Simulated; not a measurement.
# Li2AgPd: a trial structure relaxed, part 3 of 3

Aim: relax a trial structure of Li2AgPd and see where it ends.

DFT PBE, scalar-relativistic, plane waves, PAW. Earlier steps stand in the parts before.

## 5. Final relaxation

The end of the coarse run is made exact in the group found at a tolerance of 0.06 Å and reduced to its primitive cell.

File input.yaml:

```yaml
crystal:
  lattice:
    - [4.4190283394, 0.0, 0.0]
    - [0.0, 4.4190283394, 0.0]
    - [0.0, 0.0, 5.3670193253]
  atoms:
    - { symbol: Li, position: [0.0, 0.5, 0.0957850912] }
    - { symbol: Li, position: [0.5, 0.0, 0.0957850912] }
    - { symbol: Ag, position: [0.0, 0.0, 0.3993181966] }
    - { symbol: Pd, position: [0.0, 0.0, 0.891736601] }
basis:
  ecutwfc: 420
kpoints:
  mp_grid: { grid: [10, 10, 10] }
hamiltonian:
  xc: pbe
scf:
  occupations: { method: gaussian, width: 0.1 }
output:
  forces: true
  stress: true
  eigenvalues: true
  write_density: true
  write_potential: true
  elf: true
  volumetric_format: npy
relax:
  adjacent_minimum: "off"
  f_tol: 0.01
  max_steps: 80
  cell: { stress_tol: 0.05 }
```

Launch:

```
> dft run input.yaml --threads 1 --pin off --max-ram 2560MiB --backend cpu --events-out ev --progress --plain --runs-dir out
```

The program printed:

```text
Warning: RAYON_NUM_THREADS=1 ignored (pool sized by the plan → 1); use --threads N
Engine: dft, x86_64-unknown-linux-gnu
Pseudopotentials: kind: paw
Pseudopotential: Li, paw, valence charge 3, recommended cutoff 420 eV (normal), Li.paw
Pseudopotential: Ag, paw, valence charge 19, recommended cutoff 420 eV (normal), Ag.paw
Pseudopotential: Pd, paw, valence charge 18, recommended cutoff 420 eV (normal), Pd.paw
Functional definition: PBE
  parameter kappa = 0.804
  parameter beta = 0.06672455060314922
  exchange = pbe_x(kappa = kappa, mu = beta*pi^2/3)
  correlation = pbe_c(beta = beta)
Crystal: 4 atoms, lattice volume = 104.806 Å³
Basis set: ecut = 420 eV, 2065 PW (Γ), exchange–correlation on 60×60×72 points (8 copies of the dense FFT grid, shifted against one another)
Bands: 26, of which v1, the nominal top of the filled ones, is band 22 counted from 1 (21 counted from 0)
Symmetry: 8 space group operations
Space group: P4mm (ITA 99), of the structure as read, at distance tolerance 4.7e-5 Å
k-points: 126 of 1000 (time reversal used)
Non-local potential: Li, projectors of the file, l = 0: 3, l = 1: 2, l = 2: 1
Non-local potential: Ag, projectors of the file, l = 0: 3, l = 1: 2, l = 2: 2, l = 3: 1
Non-local potential: Pd, projectors of the file, l = 0: 2, l = 1: 2, l = 2: 2, l = 3: 1
PAW form: soft (Blöchl's): semilocal exchange-correlation on the pseudo side does not see the compensation charge
PAW one-centre angular grid: Li, 110 points (default); XC on 64 Gauss nodes
PAW one-centre angular grid: Ag, 590 points (default); XC on 64 Gauss nodes
PAW one-centre angular grid: Pd, 590 points (default); XC on 64 Gauss nodes
Initial density: superposition of atomic densities (neutral atoms: chi_scale 0, normalization atom), corrected by the library's trained network
Initial wavefunctions: pseudopotential atomic-orbital guess
Functional: x = pbe(κ = 0.804, μ = 0.2195149727645171), c = pbe(β = 0.06672455060314922)
SCF iter   1: F=—  HF=-14972.142688 eV  |F-HF|=—  |Δ(HF+E_count)|=         —  Δρ=1.69e-3  dr2=2.79e-3  ethr=1.77e-3  ⟨swp⟩=5.3  Hψ=12916  notcnv=0
preconditioner: auto → LDOS  [metal: Δε(μ)=0.016 eV  Ē_g=5.762 eV  σ=0.100 eV  W_gap=0.09  n_scr=28 (ndim 8)  ℏωp=17.4 eV  f_vac=0.231  D(μ)=0.98/eV (n_scr^D=2)  β→1.0]
SCF iter   2: F=—  HF=-14972.147256 eV  |F-HF|=—  |Δ(HF+E_count)|=   4.57e-3  Δρ=1.62e-3  dr2=3.81e-3  ethr=6.48e-6  ⟨swp⟩=2.2  Hψ=7106  notcnv=0  defer=7
SCF iter   3: F=—  HF=-14972.146528 eV  |F-HF|=—  |Δ(HF+E_count)|=   7.28e-4  Δρ=8.17e-4  dr2=6.69e-4  ethr=6.48e-6  ⟨swp⟩=2.0  Hψ=5955  notcnv=0  defer=7
SCF iter   4: F=—  HF=-14972.146439 eV  |F-HF|=—  |Δ(HF+E_count)|=   8.98e-5  Δρ=1.69e-4  dr2=6.51e-5  ethr=1.56e-6  ⟨swp⟩=2.0  Hψ=5465  notcnv=0  defer=7
SCF iter   5: F=—  HF=-14972.146372 eV  |F-HF|=—  |Δ(HF+E_count)|=   6.67e-5  Δρ=5.73e-5  dr2=4.31e-6  ethr=1.51e-7  ⟨swp⟩=2.0  Hψ=4705  notcnv=0  defer=7
SCF iter   6: F=—  HF=-14972.146374 eV  |F-HF|=—  |Δ(HF+E_count)|=   2.36e-6  Δρ=1.62e-5  dr2=4.32e-7  ethr=1.00e-8  ⟨swp⟩=2.0  Hψ=5638  notcnv=0  defer=7
SCF iter   7: F=—  HF=-14972.146375 eV  |F-HF|=—  |Δ(HF+E_count)|=   3.45e-7  Δρ=9.68e-6  dr2=1.15e-7  ethr=2.33e-10  ⟨swp⟩=10.1  Hψ=22318  notcnv=0
SCF iter   8: F=-14972.146375 eV  HF=-14972.146375 eV  |F-HF|=2.00e-8  |Δ(HF+E_count)|=   4.67e-9  Δρ=5.17e-6  dr2=3.44e-8  ethr=2.33e-10  ⟨swp⟩=7.6  Hψ=18608  notcnv=0
SCF 1 converged in 8 iterations: F = -14972.146375 eV  dr2 = 3.44e-8
relax step   1: F+E_penalty+E_count = -14972.14637467 eV  Δ(F+E_penalty+E_count) = +0.000e0 eV  max|allowed force component| = 1.656e-2 eV/Å  Δτ_max = 0.0000 Å  P = +0.019 GPa  Ω = 104.806 Å³  (8 SCF iters, dr2 threshold 1.00e-7 eV, accepted)
Crystal: 4 atoms, lattice volume = 105.313 Å³
Basis set: ecut = 420 eV, 2081 PW (Γ), exchange–correlation on 60×60×72 points (8 copies of the dense FFT grid, shifted against one another)
Initial density: handed on by an earlier stage of this run
Initial wavefunctions: those handed on with the density
iter 1 solved again at ethr=4.04e-6 eV; its pass at ethr=3.10e-3 eV (dr2=1.74e-3 eV) is discarded
SCF iter   1: F=—  HF=-14972.151303 eV  |F-HF|=—  |Δ(HF+E_count)|=         —  Δρ=8.78e-4  dr2=1.92e-3  ethr=4.04e-6  ⟨swp⟩=2.0  Hψ=17549  notcnv=0
preconditioner: auto → LDOS  [metal: Δε(μ)=0.003 eV  Ē_g=5.758 eV  σ=0.100 eV  W_gap=0.02  n_scr=26 (ndim 8)  ℏωp=17.4 eV  f_vac=0.230  D(μ)=0.98/eV (n_scr^D=2)  β→1.0]
SCF iter   2: F=—  HF=-14972.151670 eV  |F-HF|=—  |Δ(HF+E_count)|=   3.68e-4  Δρ=1.38e-3  dr2=3.79e-3  ethr=4.04e-6  ⟨swp⟩=2.0  Hψ=5374  notcnv=0
SCF iter   3: F=—  HF=-14972.150919 eV  |F-HF|=—  |Δ(HF+E_count)|=   7.51e-4  Δρ=2.49e-4  dr2=1.43e-4  ethr=4.04e-6  ⟨swp⟩=2.0  Hψ=4729  notcnv=0
SCF iter   4: F=—  HF=-14972.150827 eV  |F-HF|=—  |Δ(HF+E_count)|=   9.24e-5  Δρ=1.58e-4  dr2=3.35e-5  ethr=3.32e-7  ⟨swp⟩=2.0  Hψ=4731  notcnv=0
SCF iter   5: F=—  HF=-14972.150821 eV  |F-HF|=—  |Δ(HF+E_count)|=   6.22e-6  Δρ=2.19e-5  dr2=4.92e-7  ethr=7.79e-8  ⟨swp⟩=2.0  Hψ=4692  notcnv=0
SCF iter   6: F=-14972.150821 eV  HF=-14972.150821 eV  |F-HF|=2.02e-8  |Δ(HF+E_count)|=   3.56e-7  Δρ=4.66e-6  dr2=2.00e-8  ethr=9.30e-10  ⟨swp⟩=9.0  Hψ=21833  notcnv=0
SCF 2 converged in 6 iterations: F = -14972.150821 eV  dr2 = 2.00e-8
relax step   2: F+E_penalty+E_count = -14972.15082109 eV  Δ(F+E_penalty+E_count) = -4.446e-3 eV  max|allowed force component| = 1.159e-2 eV/Å  Δτ_max = 0.0032 Å  P = +0.160 GPa  Ω = 105.313 Å³  energy of the carried Pulay correction = -6.720e-5 eV  (6 SCF iters, dr2 threshold 4.00e-7 eV, accepted)
Crystal: 4 atoms, lattice volume = 106.787 Å³
Basis set: ecut = 420 eV, 2105 PW (Γ), exchange–correlation on 60×60×72 points (8 copies of the dense FFT grid, shifted against one another)
iter 1 solved again at ethr=1.70e-5 eV; its pass at ethr=3.10e-3 eV (dr2=7.32e-3 eV) is discarded
SCF iter   1: F=—  HF=-14972.153819 eV  |F-HF|=—  |Δ(HF+E_count)|=         —  Δρ=1.64e-3  dr2=7.69e-3  ethr=1.70e-5  ⟨swp⟩=1.6  Hψ=15469  notcnv=0
preconditioner: auto → LDOS  [metal: Δε(μ)=0.039 eV  Ē_g=5.741 eV  σ=0.100 eV  W_gap=0.21  n_scr=26 (ndim 8)  ℏωp=17.2 eV  f_vac=0.238  D(μ)=0.96/eV (n_scr^D=2)  β→1.0]
SCF iter   2: F=—  HF=-14972.156136 eV  |F-HF|=—  |Δ(HF+E_count)|=   2.32e-3  Δρ=3.54e-3  dr2=2.14e-2  ethr=1.70e-5  ⟨swp⟩=2.0  Hψ=5371  notcnv=0  recentre
SCF iter   3: F=—  HF=-14972.152335 eV  |F-HF|=—  |Δ(HF+E_count)|=   3.80e-3  Δρ=6.98e-4  dr2=9.09e-4  ethr=1.70e-5  ⟨swp⟩=2.0  Hψ=5360  notcnv=0
SCF iter   4: F=—  HF=-14972.152182 eV  |F-HF|=—  |Δ(HF+E_count)|=   1.53e-4  Δρ=1.52e-4  dr2=3.43e-5  ethr=2.11e-6  ⟨swp⟩=2.0  Hψ=4003  notcnv=0
SCF iter   5: F=—  HF=-14972.152085 eV  |F-HF|=—  |Δ(HF+E_count)|=   9.74e-5  Δρ=3.88e-5  dr2=1.09e-6  ethr=7.98e-8  ⟨swp⟩=2.1  Hψ=4776  notcnv=0
SCF iter   6: F=—  HF=-14972.152086 eV  |F-HF|=—  |Δ(HF+E_count)|=   1.20e-6  Δρ=2.10e-5  dr2=4.38e-7  ethr=3.77e-10  ⟨swp⟩=9.6  Hψ=22677  notcnv=0
SCF iter   7: F=-14972.152086 eV  HF=-14972.152086 eV  |F-HF|=2.09e-8  |Δ(HF+E_count)|=   7.59e-8  Δρ=4.13e-6  dr2=1.89e-8  ethr=3.77e-10  ⟨swp⟩=6.1  Hψ=21426  notcnv=0
SCF 3 converged in 7 iterations: F = -14972.152086 eV  dr2 = 1.89e-8
relax step   3: F+E_penalty+E_count = -14972.15208583 eV  Δ(F+E_penalty+E_count) = -1.265e-3 eV  max|allowed force component| = 1.796e-2 eV/Å  Δτ_max = 0.0048 Å  P = +0.029 GPa  Ω = 106.787 Å³  energy of the carried Pulay correction = -2.609e-4 eV  (7 SCF iters, dr2 threshold 1.62e-7 eV, accepted)
Crystal: 4 atoms, lattice volume = 106.976 Å³
iter 1 solved again at ethr=5.33e-7 eV; its pass at ethr=3.10e-3 eV (dr2=2.29e-4 eV) is discarded
SCF iter   1: F=—  HF=-14972.152234 eV  |F-HF|=—  |Δ(HF+E_count)|=         —  Δρ=4.56e-4  dr2=2.65e-4  ethr=5.33e-7  ⟨swp⟩=2.3  Hψ=15157  notcnv=0
preconditioner: auto → LDOS  [metal: Δε(μ)=0.019 eV  Ē_g=5.717 eV  σ=0.100 eV  W_gap=0.11  n_scr=26 (ndim 8)  ℏωp=17.2 eV  f_vac=0.240  D(μ)=0.99/eV (n_scr^D=2)  β→1.0]
SCF iter   2: F=—  HF=-14972.152289 eV  |F-HF|=—  |Δ(HF+E_count)|=   5.45e-5  Δρ=4.86e-4  dr2=5.04e-4  ethr=5.33e-7  ⟨swp⟩=2.0  Hψ=5371  notcnv=0
SCF iter   3: F=—  HF=-14972.152174 eV  |F-HF|=—  |Δ(HF+E_count)|=   1.14e-4  Δρ=6.23e-5  dr2=1.01e-5  ethr=5.33e-7  ⟨swp⟩=2.0  Hψ=4730  notcnv=0
SCF iter   4: F=—  HF=-14972.152068 eV  |F-HF|=—  |Δ(HF+E_count)|=   1.06e-4  Δρ=5.47e-5  dr2=3.55e-6  ethr=2.36e-8  ⟨swp⟩=2.0  Hψ=4730  notcnv=0
SCF iter   5: F=—  HF=-14972.152068 eV  |F-HF|=—  |Δ(HF+E_count)|=   6.29e-7  Δρ=8.60e-6  dr2=6.85e-8  ethr=8.27e-9  ⟨swp⟩=2.0  Hψ=4554  notcnv=0
SCF iter   6: F=—  HF=-14972.152068 eV  |F-HF|=—  |Δ(HF+E_count)|=   4.70e-8  Δρ=4.50e-6  dr2=2.08e-8  ethr=4.69e-11  ⟨swp⟩=7.5  Hψ=19025  notcnv=0
SCF iter   7: F=-14972.152068 eV  HF=-14972.152068 eV  |F-HF|=1.47e-9  |Δ(HF+E_count)|=   2.20e-9  Δρ=9.39e-7  dr2=1.44e-9  ethr=4.69e-11  ⟨swp⟩=7.0  Hψ=17199  notcnv=0
SCF 4 converged in 7 iterations: F = -14972.152068 eV  dr2 = 1.44e-9
relax step   4: F+E_penalty+E_count = -14972.15206768 eV  Δ(F+E_penalty+E_count) = +1.815e-5 eV  max|allowed force component| = 2.265e-2 eV/Å  Δτ_max = 0.0045 Å  P = +0.012 GPa  Ω = 106.976 Å³  energy of the carried Pulay correction = -2.855e-4 eV  (7 SCF iters, dr2 threshold 2.02e-8 eV, accepted)
Crystal: 4 atoms, lattice volume = 106.955 Å³
iter 1 solved again at ethr=8.86e-8 eV; its pass at ethr=3.10e-3 eV (dr2=3.81e-5 eV) is discarded
SCF iter   1: F=—  HF=-14972.152209 eV  |F-HF|=—  |Δ(HF+E_count)|=         —  Δρ=2.20e-4  dr2=4.07e-5  ethr=8.86e-8  ⟨swp⟩=2.1  Hψ=13946  notcnv=0
preconditioner: auto → LDOS  [metal: Δε(μ)=0.014 eV  Ē_g=5.713 eV  σ=0.100 eV  W_gap=0.08  n_scr=26 (ndim 8)  ℏωp=17.2 eV  f_vac=0.239  D(μ)=1.00/eV (n_scr^D=2)  β→1.0]
SCF iter   2: F=—  HF=-14972.152118 eV  |F-HF|=—  |Δ(HF+E_count)|=   9.04e-5  Δρ=1.45e-4  dr2=5.93e-5  ethr=8.86e-8  ⟨swp⟩=2.0  Hψ=5372  notcnv=0
SCF iter   3: F=—  HF=-14972.152102 eV  |F-HF|=—  |Δ(HF+E_count)|=   1.59e-5  Δρ=4.84e-5  dr2=2.94e-6  ethr=8.86e-8  ⟨swp⟩=2.0  Hψ=5072  notcnv=0
SCF iter   4: F=—  HF=-14972.152099 eV  |F-HF|=—  |Δ(HF+E_count)|=   3.00e-6  Δρ=1.46e-5  dr2=2.44e-7  ethr=6.84e-9  ⟨swp⟩=2.0  Hψ=5723  notcnv=0
SCF iter   5: F=—  HF=-14972.152099 eV  |F-HF|=—  |Δ(HF+E_count)|=   3.59e-8  Δρ=6.76e-6  dr2=6.14e-8  ethr=5.67e-10  ⟨swp⟩=2.0  Hψ=5293  notcnv=0
SCF iter   6: F=-14972.152099 eV  HF=-14972.152099 eV  |F-HF|=6.62e-9  |Δ(HF+E_count)|=   8.12e-9  Δρ=2.68e-6  dr2=8.56e-9  ethr=7.46e-11  ⟨swp⟩=7.0  Hψ=17218  notcnv=0
SCF 5 converged in 6 iterations: F = -14972.152099 eV  dr2 = 8.56e-9
relax step   5: F+E_penalty+E_count = -14972.15209944 eV  Δ(F+E_penalty+E_count) = -3.176e-5 eV  max|allowed force component| = 3.033e-5 eV/Å  Δτ_max = 0.0024 Å  P = +0.000 GPa  Ω = 106.955 Å³  energy of the carried Pulay correction = -2.827e-4 eV  (6 SCF iters, dr2 threshold 3.21e-8 eV, accepted)
Initial wavefunctions: pseudopotential atomic-orbital guess (no wavefunctions were taken with the density)
iter 1 solved again at ethr=9.04e-8 eV; its pass at ethr=3.10e-3 eV (dr2=3.89e-5 eV) is discarded
SCF iter   1: F=—  HF=-14972.151566 eV  |F-HF|=—  |Δ(HF+E_count)|=         —  Δρ=1.15e-4  dr2=7.30e-7  ethr=9.04e-8  ⟨swp⟩=3.2  Hψ=20969  notcnv=0
preconditioner: auto → LDOS  [metal: Δε(μ)=0.016 eV  Ē_g=5.714 eV  σ=0.100 eV  W_gap=0.09  n_scr=26 (ndim 8)  ℏωp=17.2 eV  f_vac=0.239  D(μ)=1.00/eV (n_scr^D=2)  β→1.0]
SCF iter   2: F=—  HF=-14972.152299 eV  |F-HF|=—  |Δ(HF+E_count)|=   7.33e-4  Δρ=1.59e-5  dr2=3.88e-7  ethr=1.70e-9  ⟨swp⟩=2.7  Hψ=6281  notcnv=0
SCF iter   3: F=—  HF=-14972.152298 eV  |F-HF|=—  |Δ(HF+E_count)|=   1.21e-6  Δρ=1.33e-5  dr2=1.96e-7  ethr=9.01e-10  ⟨swp⟩=2.0  Hψ=5741  notcnv=0
SCF iter   4: F=—  HF=-14972.152299 eV  |F-HF|=—  |Δ(HF+E_count)|=   6.10e-7  Δρ=4.25e-6  dr2=2.43e-8  ethr=4.56e-10  ⟨swp⟩=2.0  Hψ=4631  notcnv=0
SCF iter   5: F=—  HF=-14972.152299 eV  |F-HF|=—  |Δ(HF+E_count)|=   6.04e-7  Δρ=4.87e-6  dr2=2.64e-8  ethr=5.66e-11  ⟨swp⟩=2.0  Hψ=4741  notcnv=0
SCF iter   6: F=—  HF=-14972.152299 eV  |F-HF|=—  |Δ(HF+E_count)|=   3.57e-8  Δρ=5.32e-7  dr2=3.18e-10  ethr=5.66e-11  ⟨swp⟩=2.0  Hψ=4705  notcnv=0
SCF iter   7: F=—  HF=-14972.152299 eV  |F-HF|=—  |Δ(HF+E_count)|=   3.31e-9  Δρ=2.55e-7  dr2=1.00e-10  ethr=1.00e-12  ⟨swp⟩=2.0  Hψ=5661  notcnv=0
SCF iter   8: F=-14972.152299 eV  HF=-14972.152299 eV  |F-HF|=1.73e-10  |Δ(HF+E_count)|=  4.55e-11  Δρ=8.72e-8  dr2=1.36e-11  ethr=1.00e-12  ⟨swp⟩=5.7  Hψ=13710  notcnv=0
SCF 6 converged in 8 iterations: F = -14972.152299 eV  dr2 = 1.36e-11
relax step   6: F+E_penalty+E_count = -14972.15229925 eV  Δ(F+E_penalty+E_count) = -1.998e-4 eV  max|allowed force component| = 4.761e-5 eV/Å  Δτ_max = 0.0000 Å  P = -0.003 GPa  Ω = 106.955 Å³  stress off target by 5.32e-3 GPa  SCF on the basis re-selected at this cell (its energy is not comparable with the rows above)  (8 SCF iters)
basis re-selected at this cell: Δ(F+E_penalty+E_count) = -1.998e-4 eV, ΔP = -0.003 GPa vs the last step (what re-selecting the basis moved, of the pressure what is left beyond the Pulay correction that the steps carried, after the strain that the cell walked since its last selection, with what the two solves' SCF thresholds leave and, on support functions, any second-order correction that the steps lacked; it is no measure of the basis error at this ecutwfc). This SCF's stress stands 5.32e-3 GPa from its target on what of the cell is left free (relax.cell.stress_tol is 5.00e-2 GPa) and its largest allowed force component is 4.76e-5 eV/Å (relax.f_tol is 1.00e-2 eV/Å): within both
SCF converged after 8 iterations
Free energy (F): -14972.152299 eV
Harris-Foulkes:  -14972.152299 eV  (|F-HF|=1.73e-10)
Internal energy: -14972.147313 eV  (E = F + TS)
E sigma→0 (E₀):  -14972.149806 eV
Entropy (-TS):   -0.004986 eV (-1.247 meV/atom)
Fermi energy:    4.421038 eV
--- Per-component energies (eV) ---
  E_band       = -1034.904891
  E_kinetic    = 1089.869637
  E_local      = -8010.081072  (includes V_loc(G=0)·N_el)
  E_nonlocal   = 231.186989
  E_hartree    = 3448.617674
  E_xc         = -373.432331
  E_vxc        = -471.673991  (∫ρ·V_xc dr)
  E_paw        = -7696.786489  (= ΣΔE_a)
  E_vpaw       = -771.442613  (= ΣTr[D̂ρ^β])
  E_aug_tail   = 0.000547  (compensation charges beyond the density's cutoff)
  E_ewald      = -3661.522268
  E_smearing   = -0.004986  (= −TS)
  E_closure    = 0.000000  (closes the sum)
  Σ components = -14972.152299   (vs F -14972.152299, Δ=0.00e0)
--- Forces (eV/Å), atoms counted from 1 ---
  atom   1  Li     0.00000000    -0.00000000    -0.00004063
  atom   2  Li    -0.00000000     0.00000000    -0.00004063
  atom   3  Ag     0.00000000     0.00000000     0.00004788
  atom   4  Pd     0.00000000     0.00000000     0.00003445
  max |Σ_I F_I| component: 1.08e-6 eV/Å
--- Stress (GPa, compression-positive) ---
       -0.005323       0.000000       0.000000
        0.000000      -0.005323      -0.000000
        0.000000      -0.000000       0.002452
  P = ⅓ Tr σ = -0.0027 GPa (-0.027 kbar)
--- Band table (eV; the first three rows and the last of 126) ---
  k-point 0: bands = ["-87.1323", "-78.9518", "-50.6567", "-50.5944", "-50.5944", "-44.8070", "-44.6816", "-44.6816", "-41.8021", "-41.7952", "-0.6328", "0.1175", "0.1175", "0.4069", "0.6347", "0.7968", "2.4541", "2.4935", "2.8496", "3.0016", "3.0016", "6.2074", "6.9212", "6.9212", "7.3498", "9.7630"]
  k-point 1: bands = ["-87.1323", "-78.9518", "-50.6565", "-50.5944", "-50.5944", "-44.8074", "-44.6816", "-44.6816", "-41.8021", "-41.7952", "-0.5633", "0.1399", "0.1399", "0.4079", "0.6359", "0.8243", "2.4520", "2.4636", "2.8476", "2.9396", "2.9396", "5.5330", "7.0130", "7.0130", "8.0701", "9.7973"]
  k-point 2: bands = ["-87.1323", "-78.9518", "-50.6559", "-50.5943", "-50.5943", "-44.8084", "-44.6817", "-44.6817", "-41.8021", "-41.7952", "-0.3658", "0.2017", "0.2017", "0.4107", "0.6391", "0.9095", "2.3827", "2.4464", "2.7802", "2.7802", "2.8425", "4.5490", "7.2624", "7.2624", "9.1839", "9.9070"]
  k-point 125: bands = ["-87.1323", "-78.9518", "-50.6543", "-50.5945", "-50.5945", "-44.8104", "-44.6838", "-44.6838", "-41.7966", "-41.7966", "0.3281", "0.3706", "0.3706", "0.4949", "0.6485", "2.1982", "2.3508", "2.3508", "2.3796", "2.7221", "3.0679", "4.6057", "6.6179", "6.6179", "6.7471", "7.0328"]
--- Relaxed structure (5 steps of the walk, 5 accepted, 1 SCFs on fresh bases) ---
  F+E_penalty+E_count = -14972.15229925 eV   max|allowed force component| = 4.761e-5 eV/Å   (the final SCF, on the basis selected at the relaxed cell)
  cell:  # Å, volume = 106.9548 Å³
    - [4.487669285493846, -1.8051156363072225e-34, -1.444092509045778e-33]
    - [-1.8051156363072225e-34, 4.487669285493846, 0.0]
    - [-1.7538861053382583e-33, 0.0, 5.310782364002141]
  atoms:
    - { symbol: Li, position: [-1.6887534595660826e-33, 0.5, 0.09455924884560397] }
    - { symbol: Li, position: [0.5, -2.6727647100921956e-51, 0.09455924884560397] }
    - { symbol: Ag, position: [-1.0343432724755932e-34, 2.0590230357872116e-84, 0.399877725605964] }
    - { symbol: Pd, position: [-8.715786490926168e-34, 1.235413821472327e-83, 0.893628756702828] }
```

Wall time 2.2 min (1 thread of Intel Xeon Platinum 8488C (Sapphire Rapids), shared host); peak memory 0.64 GiB.

The steps of the relaxation:

| step | E - E(step 1) (eV/cell) | largest force component (eV/Å) | pressure (GPa) | volume (Å³) |
| --- | --- | --- | --- | --- |
| 1 | 0.0000 | 0.0166 | 0.02 | 104.81 |
| 2 | -0.0044 | 0.0116 | 0.16 | 105.31 |
| 3 | -0.0057 | 0.0180 | 0.03 | 106.79 |
| 4 | -0.0057 | 0.0227 | 0.01 | 106.98 |
| 5 | -0.0057 | 0.0000 | 0.00 | 106.95 |
| 6 | -0.0059 | 0.0000 | 0.00 | 106.95 |

Step 1 is the start. Step 6 repeats the geometry before it on a plane-wave basis chosen anew for that cell, so its energy need not be comparable with the rows above.

|  | before | after | change |
| --- | --- | --- | --- |
| a (Å) | 4.419 | 4.488 | +1.6 % |
| b (Å) | 4.419 | 4.488 | +1.6 % |
| c (Å) | 5.367 | 5.311 | -1.0 % |
| volume (Å³/atom) | 26.20 | 26.74 | +2.1 % |
| shortest distance (Å) | 2.466 | 2.485 | +0.8 % |
| space group (0.01 Å) | P4mm | P4mm | same |

The run keeps the 8 symmetry operations of the start, so it could not have lowered the symmetry.

Density in a lattice plane of the grid's cell (edges 4.49 and 5.31 Å, at 0.000 of the third edge), which holds Li and Ag and Pd.

Values in e/Å³, 12 rows by 10 columns:
```
13.59  8.82  1.29  0.20  0.07  0.05  0.07  0.20  1.29  8.82
11.58  6.87  0.95  0.15  0.05  0.03  0.05  0.15  0.95  6.87
 2.69  1.35  0.31  0.09  0.03  0.02  0.03  0.09  0.31  1.35
 0.39  0.28  0.14  0.05  0.03  0.02  0.03  0.05  0.14  0.28
 0.88  0.52  0.18  0.06  0.03  0.02  0.03  0.06  0.18  0.52
 7.86  3.81  0.56  0.10  0.03  0.02  0.03  0.10  0.56  3.81
20.12  9.91  1.26  0.15  0.04  0.03  0.04  0.15  1.26  9.91
13.52  6.63  0.90  0.15  0.05  0.03  0.05  0.15  0.90  6.63
 2.22  1.12  0.32  0.12  0.06  0.07  0.06  0.12  0.32  1.12
 0.38  0.30  0.18  0.11  0.54  2.83  0.54  0.11  0.18  0.30
 0.70  0.49  0.24  0.14  1.71  8.08  1.71  0.14  0.24  0.49
 6.57  3.21  0.60  0.17  0.20  0.90  0.20  0.17  0.60  3.21
```
Columns run along the first of these edges and rows up along the second, over one cell in 10 and 12 even steps from the bottom left corner. Atoms in the plane (fractional): Li at (0.50, 0.09), Ag at (1.00, 0.40), Pd at (1.00, 0.89).

ELF in the same plane.

Ten even steps from '0' (0.02) to '9' (1.00):
```
44543331000001333454
23454322100012234543
34553222110112223554
45542211100011122455
44321111100011111234
22211111000001111122
11111111000001111111
21111111000001111111
33321111000001111233
55432111000001112345
77543211100011123457
87643222100012223467
77543222100012223457
55432222100012222345
33322221000001222233
22222210024200122222
12223210389830123222
12223210599950123222
33322210389830122233
55443320025200233445
```
Columns run along the first of these edges and rows up along the second, over one cell in 20 and 20 even steps from the bottom left corner. Atoms in the plane (fractional): Li at (0.50, 0.09), Ag at (1.00, 0.40), Pd at (1.00, 0.89).

Both are smooth fields of the valence electrons: close to the nuclei they are not physical.

## 6. Outcome

What follows sums up all 3 parts. Changes of volume or cell count from the first structure of part 1.

| quantity | value |
| --- | --- |
| symmetry at the end (tolerance 0.05 Å) | space group P4mm (No. 99) |
| conventional cell | a = 4.488 Å, b = 4.488 Å, c = 5.311 Å, α = 90.00°, β = 90.00°, γ = 90.00° |
| volume | 26.74 Å³/atom |
| energy over the elements | +0.16 eV/atom |
| gap on the mesh | none (metal) |

The space group P4mm (No. 99) is kept, and the volume per atom grows by 71.6 % from the first guess. The formation energy is positive, so the separate elements lie lower. No finished test with a distortion of lower symmetry is shown, so the end may be a saddle point. Other magnetic orders were not searched.
